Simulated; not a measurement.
# SnH2F2 (SMILES [F][SnH2][F]) at HSE06/def2-SVP (core potential)

What is the electronic atomisation energy of SnH2F2 at HSE06/def2-SVP (core potential)? 

The calculation is run with an electronic-structure code.

44 further runs of the same task are left out: 44 set aside as unsound or not needed.

## (1) The system as given

SnH2F2 has 5 atoms, charge 0, and is taken as a singlet. As SMILES, `[F][SnH2][F]`. Geometry: relaxed at PBE0-D4/def2-TZVP.

Bond lengths: F1–Sn2 1.909 Å, Sn2–F3 1.909 Å, Sn2–H4 1.692 Å, Sn2–H5 1.692 Å. Angles: F1–Sn2–F3 103.3°, F1–Sn2–H4 107.1°, F1–Sn2–H5 107.1°, F3–Sn2–H4 107.1°, F3–Sn2–H5 107.1°, H4–Sn2–H5 123.6°.

## (2) The energy at HSE06/def2-SVP (core potential)

Input file job.yaml:

```yaml
crystal:
  periodic: [false, false, false]
  atoms:
    - {symbol: F, position_ang: [-0.343500, -0.356300, 1.741400]}
    - {symbol: Sn, position_ang: [0.128900, -0.073200, -0.086200]}
    - {symbol: F, position_ang: [-1.231200, 1.110700, -0.712400]}
    - {symbol: H, position_ang: [-0.087400, -1.547100, -0.889100]}
    - {symbol: H, position_ang: [1.583200, 0.792100, -0.095000]}
basis:
  gaussian: {orbitals: def2-SVP}
hamiltonian: {xc: {name: HSE06}}
accuracy: high
output: {orbitals: {seedname: orbitals}}
```

Run with:

```bash
$ dft run job.yaml --threads 1 --pin off --max-ram 3480MiB --events-out events.jsonl --progress --plain --runs-dir runs
```

Log:

```text
Warning: RAYON_NUM_THREADS=1 ignored (pool sized by the plan → 1); use --threads N
Functional definition: HSE06
  name "HSE06"
  parameter a = 0.25
  parameter omega = 0.11/bohr
  exchange = pbe_x - a*pbe_x_sr(omega) + a*exact_x_sr(omega)
  correlation = pbe_c
1430 factors; integrals over basis functions are off by at most 3.4e-9 eV
84 factors; integrals over basis functions are off by at most 1.1e-9 eV
mean field evaluation 1: about -11285.0577 eV, gradient 4.7e1 eV
mean field evaluation 2: about -11273.7934 eV, gradient 9.6e1 eV
mean field evaluation 4: about -11288.6994 eV, gradient 1.1e0 eV
mean field evaluation 8: about -11288.7737 eV, gradient 3.4e-2 eV
mean field evaluation 16: about -11288.7737 eV, gradient 3.5e-6 eV
mean field -11288.77371711 eV, -414.8547822981 hartree, gradient 9.0e-8 eV, S^2 0.000000; 0 other end points of the search recorded, 0 dependent functions left out
reference -11288.77372078 eV, -414.8547824330 hartree; 21, 21 occupied and 43, 43 virtual orbitals, 1430 factors
Total energy: -11288.77372078 eV, -414.8547824330 hartree
```

Run time: 8.7 s. Hardware: 1 thread of Intel Xeon Platinum 8259CL at 2.50GHz (Skylake/Cascade Lake), shared host; peak memory 0.21 GiB.

## (3) The F atom, same level

Input file job.yaml:

```yaml
crystal:
  periodic: [false, false, false]
  atoms:
    - symbol: F
      position_ang: [0.000000, 0.000000, 0.000000]
basis:
  gaussian: {orbitals: def2-SVP}
magnetization: {spin_polarized: true, initial_magnetization: 1}
hamiltonian: {xc: {name: HSE06}}
accuracy: high
```

Run the same way, it converges to -99.54519 Eh (log not shown).

## (4) The H atom, same level

Input file molecule.yaml:

```yaml
crystal:
  periodic: [false, false, false]
  atoms:
    - {symbol: H, position_ang: [0.000000, 0.000000, 0.000000]}
basis:
  gaussian:
    orbitals: def2-SVP
magnetization:
  spin_polarized: true
  initial_magnetization: 1
hamiltonian:
  xc: {name: HSE06}
accuracy: high
```

Run the same way, it converges to -0.50000 Eh (log not shown).

## (5) The Sn atom

Input file run.yaml:

```yaml
crystal:
  periodic: [false, false, false]
  atoms:
    - symbol: Sn
      position_ang: [0.000000, 0.000000, 0.000000]
basis:
  gaussian: {orbitals: def2-SVP}
accuracy: high
magnetization: {spin_polarized: true, initial_magnetization: 2}
hamiltonian: {xc: hse06}
```

Run the same way, it converges to -214.25312 Eh (log not shown).

## (6) Results

At HSE06/def2-SVP (core potential):

| quantity | value |
| --- | --- |
| molecule: total energy | -414.85478 Eh |
| molecule: HOMO energy | -9.28 eV |
| molecule: LUMO energy | -1.01 eV |
| molecule: HOMO–LUMO gap | 8.27 eV |
| F atom: total energy | -99.54519 Eh |
| F atom: ⟨S²⟩ | 0.751 |
| H atom: total energy | -0.50000 Eh |
| H atom: ⟨S²⟩ | 0.750 |
| Sn atom: total energy | -214.25312 Eh |
| Sn atom: ⟨S²⟩ | 2.003 |
| electronic atomisation energy | 13.913 eV |

What this shows: Taking the molecule apart into free atoms costs 13.91 eV (1342 kJ/mol), before zero-point energy and without spin-orbit coupling.
